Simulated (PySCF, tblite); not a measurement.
# CH₁₂Ge₂N₂Si: geometry, infrared bands and NMR shifts

Aim: predict the infrared bands and NMR shifts of CH₁₂Ge₂N₂Si (`C[SiH]([NH][GeH3])[NH][GeH3]`).

The runs use tblite 0.8.0 and PySCF 2.14.0, with density-fitted response routines of our own; the level of theory stands in each step. All values are computed, except where a source is named. Atoms count from 0, in the outputs and in this text.

### Step 1. The starting structure

18 atoms, charge 0, multiplicity 1; geometry from: force field or distance geometry start.

Bonds of the start (Å): C0–Si1 1.87, Si1–N2 1.77, N2–Ge3 1.89, Si1–N4 1.81, N4–Ge5 1.88, C0–H6 1.10, C0–H7 1.12, C0–H8 1.12, Si1–H9 1.45, N2–H10 1.06, Ge3–H11 1.55, Ge3–H12 1.53, Ge3–H13 1.53, N4–H14 1.05, Ge5–H15 1.54, Ge5–H16 1.53, Ge5–H17 1.54.

### Step 2. Geometry optimisation with GFN2-xTB

What the job is given:

```
{"job": {"kind": "relax", "xc": "GFN2-xTB", "basis": "xTB"}, "charge": 0, "multiplicity": 1}
C      0.569400    -1.636200    -0.480100
Si    -0.082100     0.108800    -0.336200
N     -1.585400     0.219900     0.595300
Ge    -3.025000    -0.199300    -0.551100
N      1.171500     0.992900     0.616600
Ge     2.720800     0.886500    -0.438400
H     -0.216300    -2.379800    -0.679300
H      1.110700    -1.850900     0.477400
H      1.366400    -1.632500    -1.260200
H     -0.251800     0.702200    -1.643600
H     -1.777000     1.189100     0.966600
H     -4.093100    -0.928500     0.305800
H     -2.503700    -1.041200    -1.714300
H     -3.555400     1.126500    -1.089000
H      0.883900     1.983100     0.792600
H      3.392700    -0.450900    -0.061800
H      2.257700     0.805600    -1.898700
H      3.607900     2.111300    -0.142900
```

On the command line:

```
$ OMP_NUM_THREADS=1 python probes_run.py task.json out
```

This one command runs all jobs of the session in turn.

Output:

```text
step      E/eV     max force
  0    -536.04461    2.152
  1    -536.24978    0.967
  2    -536.36369    0.676
  3    -536.40548    0.770
  4    -536.44604    0.526
  5    -536.45795    0.270
  6    -536.47310    0.360
  7    -536.48634    0.404
  8    -536.51149    0.403
  9    -536.53014    0.327
 10    -536.54501    0.283
 11    -536.55627    0.303
 12    -536.56997    0.384
 13    -536.58627    0.330
 14    -536.59961    0.295
 15    -536.60906    0.265
 16    -536.61761    0.245
 17    -536.62668    0.310
 18    -536.63223    0.430
 19    -536.63765    0.313
 20    -536.64127    0.158
 21    -536.64571    0.157
 22    -536.65024    0.177
 23    -536.65703    0.194
 24    -536.66295    0.163
 25    -536.66908    0.199
 26    -536.67589    0.200
 27    -536.68056    0.159
 28    -536.68450    0.202
 29    -536.68673    0.441
 30    -536.69161    0.200
 31    -536.69563    0.130
 32    -536.70039    0.144
 33    -536.70185    0.149
 34    -536.70777    0.137
 35    -536.71078    0.117
 36    -536.71268    0.074
 37    -536.71352    0.131
 38    -536.71451    0.072
 39    -536.71600    0.104
 40    -536.71755    0.097
 41    -536.71864    0.077
 42    -536.71976    0.071
 43    -536.72093    0.095
 44    -536.72214    0.109
 45    -536.72302    0.068
 46    -536.72356    0.069
 47    -536.72403    0.064
 48    -536.72465    0.092
 49    -536.72596    0.119
 50    -536.72727    0.096
 51    -536.72843    0.069
 52    -536.72929    0.069
 53    -536.73006    0.073
 54    -536.73084    0.079
 55    -536.73157    0.058
 56    -536.73224    0.054
 57    -536.73298    0.074
 58    -536.73395    0.083
 59    -536.73508    0.088
 60    -536.73596    0.062
 61    -536.73643    0.046
 62    -536.73674    0.047
 63    -536.73716    0.064
 64    -536.73782    0.082
 65    -536.73864    0.083
 66    -536.73931    0.058
 67    -536.73970    0.043
 68    -536.73997    0.040
 69    -536.74027    0.046
 70    -536.74071    0.043
 71    -536.74112    0.041
 72    -536.74143    0.042
 73    -536.74171    0.040
 74    -536.74197    0.048
 75    -536.74221    0.039
 76    -536.74235    0.026
 77    -536.74246    0.022
 78    -536.74254    0.023
 79    -536.74263    0.025
 80    -536.74271    0.022
 81    -536.74280    0.021
 82    -536.74289    0.023
 83    -536.74297    0.021
 84    -536.74304    0.017
 85    -536.74308    0.014
 86    -536.74311    0.016
 87    -536.74317    0.024
 88    -536.74328    0.033
 89    -536.74341    0.036
 90    -536.74353    0.031
 91    -536.74364    0.024
 92    -536.74377    0.036
 93    -536.74400    0.046
 94    -536.74434    0.047
 95    -536.74471    0.043
 96    -536.74495    0.053
 97    -536.74514    0.051
 98    -536.74538    0.041
 99    -536.74575    0.050
100    -536.74616    0.052
101    -536.74646    0.030
102    -536.74660    0.032
103    -536.74671    0.034
104    -536.74695    0.046
105    -536.74739    0.076
106    -536.74818    0.104
107    -536.74900    0.090
108    -536.75015    0.060
109    -536.75063    0.066
110    -536.75132    0.072
111    -536.75196    0.077
112    -536.75315    0.077
113    -536.75392    0.145
114    -536.75473    0.116
115    -536.75605    0.093
116    -536.75631    0.262
117    -536.75893    0.193
118    -536.76043    0.106
119    -536.76178    0.135
120    -536.76283    0.087
121    -536.76462    0.077
122    -536.76602    0.103
123    -536.76777    0.126
124    -536.76868    0.230
125    -536.76981    0.214
126    -536.77130    0.067
127    -536.77267    0.113
128    -536.77388    0.043
129    -536.77443    0.058
130    -536.77494    0.060
131    -536.77594    0.110
132    -536.77683    0.088
133    -536.77770    0.066
134    -536.77836    0.048
135    -536.77882    0.045
136    -536.77916    0.032
137    -536.77934    0.027
138    -536.77940    0.040
139    -536.77954    0.027
140    -536.77964    0.022
141    -536.77984    0.024
142    -536.78000    0.025
143    -536.78014    0.024
144    -536.78020    0.019
145    -536.78025    0.017
146    -536.78031    0.019
147    -536.78039    0.021
148    -536.78049    0.018
149    -536.78057    0.019
150    -536.78063    0.018
151    -536.78068    0.019
152    -536.78072    0.017
153    -536.78077    0.010
154    -536.78081    0.011
155    -536.78084    0.012
156    -536.78088    0.013
157    -536.78093    0.013
158    -536.78098    0.012
159    -536.78103    0.012
160    -536.78107    0.016
161    -536.78112    0.017
162    -536.78120    0.021
163    -536.78132    0.028
164    -536.78150    0.034
165    -536.78173    0.034
166    -536.78199    0.031
167    -536.78226    0.032
168    -536.78249    0.024
169    -536.78265    0.026
170    -536.78274    0.025
171    -536.78282    0.023
172    -536.78293    0.024
173    -536.78306    0.025
174    -536.78321    0.030
175    -536.78338    0.035
176    -536.78356    0.030
177    -536.78375    0.021
178    -536.78389    0.023
179    -536.78398    0.023
180    -536.78405    0.022
181    -536.78410    0.013
182    -536.78416    0.015
183    -536.78420    0.012
184    -536.78423    0.009
```

The steps of the relaxation: (not every step is listed)

```
step  energy from step 0 (eV)  largest force (eV/Å)
   0                   0.0000                2.1517
   1                  -0.2052                0.9669
   2                  -0.3191                0.6761
   3                  -0.3609                0.7695
   4                  -0.4014                0.5256
   5                  -0.4133                0.2699
   6                  -0.4285                0.3599
   7                  -0.4417                0.4041
   8                  -0.4669                0.4026
  25                  -0.6245                0.1995
  42                  -0.6751                0.0714
  59                  -0.6905                0.0883
  76                  -0.6977                0.0259
  93                  -0.6994                0.0464
 110                  -0.7067                0.0717
 127                  -0.7281                0.1132
 144                  -0.7356                0.0189
 161                  -0.7365                0.0166
 178                  -0.7393                0.0232
 179                  -0.7394                0.0233
 180                  -0.7394                0.0216
 181                  -0.7395                0.0132
 182                  -0.7396                0.0150
 183                  -0.7396                0.0116
 184                  -0.7396                0.0091
```

Distances of close pairs at the start and the end, largest changes first:

| bond | before (Å) | after (Å) | change (Å) |
| --- | --- | --- | --- |
| N2–Ge3 | 1.887 | 1.804 | -0.084 |
| Si1–N4 | 1.806 | 1.732 | -0.074 |
| N4–Ge5 | 1.877 | 1.808 | -0.070 |
| Ge3–H11 | 1.551 | 1.497 | -0.054 |
| Ge5–H15 | 1.543 | 1.494 | -0.049 |
| N2–H10 | 1.055 | 1.008 | -0.048 |
| Ge5–H17 | 1.541 | 1.496 | -0.045 |
| N4–H14 | 1.046 | 1.007 | -0.039 |

The next job starts from the end point, and lists it.

### Step 3. Infrared spectrum with GFN2-xTB

What the job is given:

```
{"job": {"kind": "ir", "xc": "GFN2-xTB", "basis": "xTB"}, "charge": 0, "multiplicity": 1}
C      0.429612    -1.532583    -0.857654
Si    -0.094828     0.281520    -0.691310
N     -1.556852     0.539835     0.204502
Ge    -3.082935    -0.308680    -0.247900
N      1.132620     1.106526     0.210139
Ge     2.886537     0.941255    -0.195370
H     -0.348951    -2.114409    -1.344026
H      0.625263    -1.979918     0.113676
H      1.336391    -1.618371    -1.450353
H     -0.341416     0.854941    -2.027375
H     -1.431637     0.723197     1.187298
H     -4.176838     0.247760     0.609878
H     -3.008333    -1.799182    -0.058189
H     -3.321425    -0.015462    -1.690566
H      0.851674     2.005039     0.568155
H      3.332098    -0.423756     0.218006
H      3.137462     1.107621    -1.665858
H      3.622801     1.990984     0.575771
```

Output:

```text
mode    cm-1     km/mol
  1      30.3      0.23
  2      50.4      0.18
  3      66.5      0.15
  4     104.8      0.79
  5     111.1      0.56
  6     130.8      1.24
  7     139.2      1.21
  8     152.1      0.83
  9     213.5      9.64
 10     246.3      3.52
 11     376.8     75.07
 12     384.3    112.06
 13     525.3     51.11
 14     535.5    135.14
 15     552.1     61.48
 16     562.8    136.51
 17     616.7     75.00
 18     639.0     89.70
 19     661.4    169.64
 20     687.2    133.62
 21     746.8    155.83
 22     762.8    839.46
 23     776.9      5.11
 24     806.7     70.53
 25     808.8     52.00
 26     819.6     47.82
 27     822.0    316.24
 28     849.9     75.76
 29     852.3    177.53
 30     914.9    211.20
 31     922.7    224.55
 32    1124.8    394.72
 33    1130.3    102.28
 34    1361.5     22.89
 35    1475.0      0.52
 36    1476.4      1.16
 37    1936.4    238.88
 38    1953.3    173.91
 39    2014.4    420.49
 40    2025.2    420.10
 41    2061.1    474.23
 42    2077.1    392.83
 43    2149.7    425.28
 44    3024.1     20.73
 45    3026.9     13.55
 46    3029.6     60.49
 47    3452.5      1.98
 48    3456.7      1.20
```

The strongest bands and the atoms that carry them (share of the mass-weighted mode):

```
cm⁻¹  km/mol                                   atoms
 763   839.5  H13 20 %, H11 16 %, H15 14 %, H17 13 %
 822   316.2            H11 29 %, H13 20 %, H17 14 %
1125   394.7                       H10 69 %, N2 18 %
2014   420.5            H11 66 %, H12 19 %, H13 13 %
2025   420.1            H17 34 %, H16 34 %, H15 30 %
2061   474.2                      H15 56 %, H17 41 %
2077   392.8                      H13 78 %, H11 18 %
2150   425.3                                 H9 96 %
```

### Step 4. Nuclear shieldings: PBE0/pcSseg-1

The job, as its differences from that of step 3:

```diff
@@ -1,2 +1,2 @@
-{"job": {"kind": "ir", "xc": "GFN2-xTB", "basis": "xTB"}, "charge": 0, "multiplicity": 1}
+{"job": {"kind": "nmr", "xc": "PBE0", "basis": "pcSseg-1"}, "charge": 0, "multiplicity": 1}
 C      0.429612    -1.532583    -0.857654
```

Level: GIAO PBE0/pcSseg-1 NMR shielding, non-relativistic, gas phase.

Output:

```text
coarse grid: 66328 points
cycle   1  E = -4596.9305313501  dE = -9.199e-01  |g| = 1.336e+00  |ddm| = 3.981e+00
cycle   2  E = -4596.7880501145  dE =  1.425e-01  |g| = 1.504e+00  |ddm| = 1.592e+00
cycle   3  E = -4597.0790939270  dE = -2.910e-01  |g| = 2.368e-01  |ddm| = 1.169e+00
cycle   4  E = -4597.0907224866  dE = -1.163e-02  |g| = 8.048e-02  |ddm| = 2.560e-01
cycle   5  E = -4597.0917979531  dE = -1.075e-03  |g| = 8.504e-03  |ddm| = 6.385e-02
cycle   6  E = -4597.0918137994  dE = -1.585e-05  |g| = 1.985e-03  |ddm| = 1.061e-02
cycle   7  E = -4597.0918146788  dE = -8.794e-07  |g| = 5.160e-04  |ddm| = 2.424e-03
final grid: 135664 points
cycle   8  E = -4597.0917547347  dE = -4.721e-08  |g| = 5.838e-04  |ddm| = 1.834e-03
cycle   9  E = -4597.0917546893  dE =  4.545e-08  |g| = 7.630e-04  |ddm| = 1.131e-03
cycle  10  E = -4597.0917548066  dE = -1.174e-07  |g| = 8.669e-05  |ddm| = 6.232e-04
cycle  11  E = -4597.0917548083  dE = -1.626e-09  |g| = 1.418e-05  |ddm| = 8.238e-05
cycle  12  E = -4597.0917548083  dE = -4.093e-11  |g| = 2.556e-06  |ddm| = 1.386e-05
converged SCF energy = -4597.0917548083

GIAO shielding tensors (ppm)
atom      isotropic    diamagn.    paramagn.     s11        s22        s33       span
  0 C      185.226     258.871     -73.645    176.158    185.478    194.041     17.883
  1 Si     359.032     882.737    -523.705    317.630    361.912    397.554     79.924
  2 N      260.351     330.759     -70.408    225.427    259.773    295.853     70.426
  3 Ge    1491.568    2755.202   -1263.634   1354.401   1458.446   1661.857    307.455
  4 N      264.064     328.004     -63.939    227.930    258.377    305.886     77.957
  5 Ge    1484.960    2755.268   -1270.308   1353.561   1446.355   1654.964    301.403
  6 H       31.315      32.618      -1.304     26.121     30.337     37.485     11.364
  7 H       31.618      34.306      -2.688     28.057     29.277     37.520      9.463
  8 H       31.438      32.662      -1.223     26.255     30.703     37.356     11.101
  9 H       26.445      31.467      -5.022     22.667     25.376     31.291      8.624
 10 H       32.245      36.120      -3.875     22.043     31.042     43.652     21.610
 11 H       27.385      28.061      -0.676     20.261     22.500     39.393     19.131
 12 H       27.184      29.235      -2.051     19.514     23.557     38.483     18.969
 13 H       27.473      28.964      -1.491     20.769     23.258     38.391     17.622
 14 H       32.152      34.372      -2.220     21.368     30.729     44.357     22.989
 15 H       27.399      29.675      -2.276     20.118     23.974     38.104     17.986
 16 H       27.206      28.606      -1.401     20.078     22.854     38.685     18.607
 17 H       27.402      28.217      -0.814     20.433     22.533     39.240     18.806
```

Run time: 54 s. Hardware: 1 thread of Arm Neoverse V1, shared host; peak memory 0.93 GiB.

Shifts follow as δ = σ(reference) − σ, with reference shieldings (ppm) from runs at the same level and on the same kind of geometry: 1H TMS 31.72, 13C TMS 186.9, 29Si TMS 349.2, 15N NH3 267.7, 73Ge GeMe4 1331. The references are single molecules in the gas phase, so shifts against H2O, NH3, PH3, H3PO4 or CFCl3 are not on the usual liquid scales and can be off by tens of ppm. Atoms listed in one row are averaged.

```
                       atoms                               environment  σ (ppm)  δ (ppm)
                          C0                methyl carbon bonded to Si    185.2      1.7
                          H9    hydrogen on a silicon bonded to C, 2 N    26.44     5.27
H11, H12, H13, H15, H16, H17       hydrogen on a germanium bonded to N    27.34     4.38
                  H6, H7, H8  hydrogen on a methyl carbon bonded to Si    31.46     0.26
                    H10, H14   hydrogen on a nitrogen bonded to Ge, Si    32.20    -0.48
                         Si1               silicon bonded to C, 2 N, H    359.0     -9.9
                      N2, N4              nitrogen bonded to Ge, Si, H    262.2      5.5
                    Ge3, Ge5                germanium bonded to N, 3 H     1488     -157
```

Charges from the same density, by scheme (e):

| atoms | Mulliken | IAO | Hirshfeld | ESP fit |
| --- | --- | --- | --- | --- |
| C0 | -0.66 | -0.75 | -0.22 | -0.71 |
| Si1 | 1.00 | 1.14 | 0.40 | 0.96 |
| N2, N4 | -0.88 | -0.91 | -0.34 | -0.86 |
| Ge3, Ge5 | 0.41 | 0.62 | 0.35 | 0.43 |

Mayer bond orders: C0–Si1 0.91, Si1–N2 0.96, N2–Ge3 0.90, Si1–N4 0.95, N4–Ge5 0.89.

### Step 5. Outcome

| quantity | value |
| --- | --- |
| strongest single infrared mode (GFN2-xTB) | 763 cm⁻¹, 839 km/mol |
| zero-point energy (GFN2-xTB) | 75.3 kcal/mol |
| 13C shifts against TMS (PBE0/pcSseg-1) | 1.7 ppm |
| 1H shifts against TMS (PBE0/pcSseg-1, means over atoms taken as alike) | 5.27, 4.38, 0.26, -0.48 ppm |
| 29Si shifts against TMS (PBE0/pcSseg-1) | -9.9 ppm |
| 15N shifts against NH3 (PBE0/pcSseg-1, means over atoms taken as alike) | 5.5 ppm |
| 73Ge shifts against GeMe4 (PBE0/pcSseg-1, means over atoms taken as alike) | -157 ppm |

What this shows: Over 184 steps the energy fell by 0.740 eV; of the close pairs, N2–Ge3 changed most, 1.887 to 1.804 Å. No mode is imaginary among the 48: a minimum at this level. The strongest single mode, at 763 cm⁻¹, has its largest shares on H13, H11, H15 and H17 (the list is cut at 4 atoms). Unscaled tight-binding wavenumbers are off by several per cent, some by more. Its intensities can rank the bands wrongly. At PBE0/pcSseg-1: The widest tensor belongs to Ge3, Ge5: span 304 ppm, with a paramagnetic part of -1267 ppm. Spin-orbit coupling is left out, which matters for shieldings and couplings at and beside the heavy atoms.
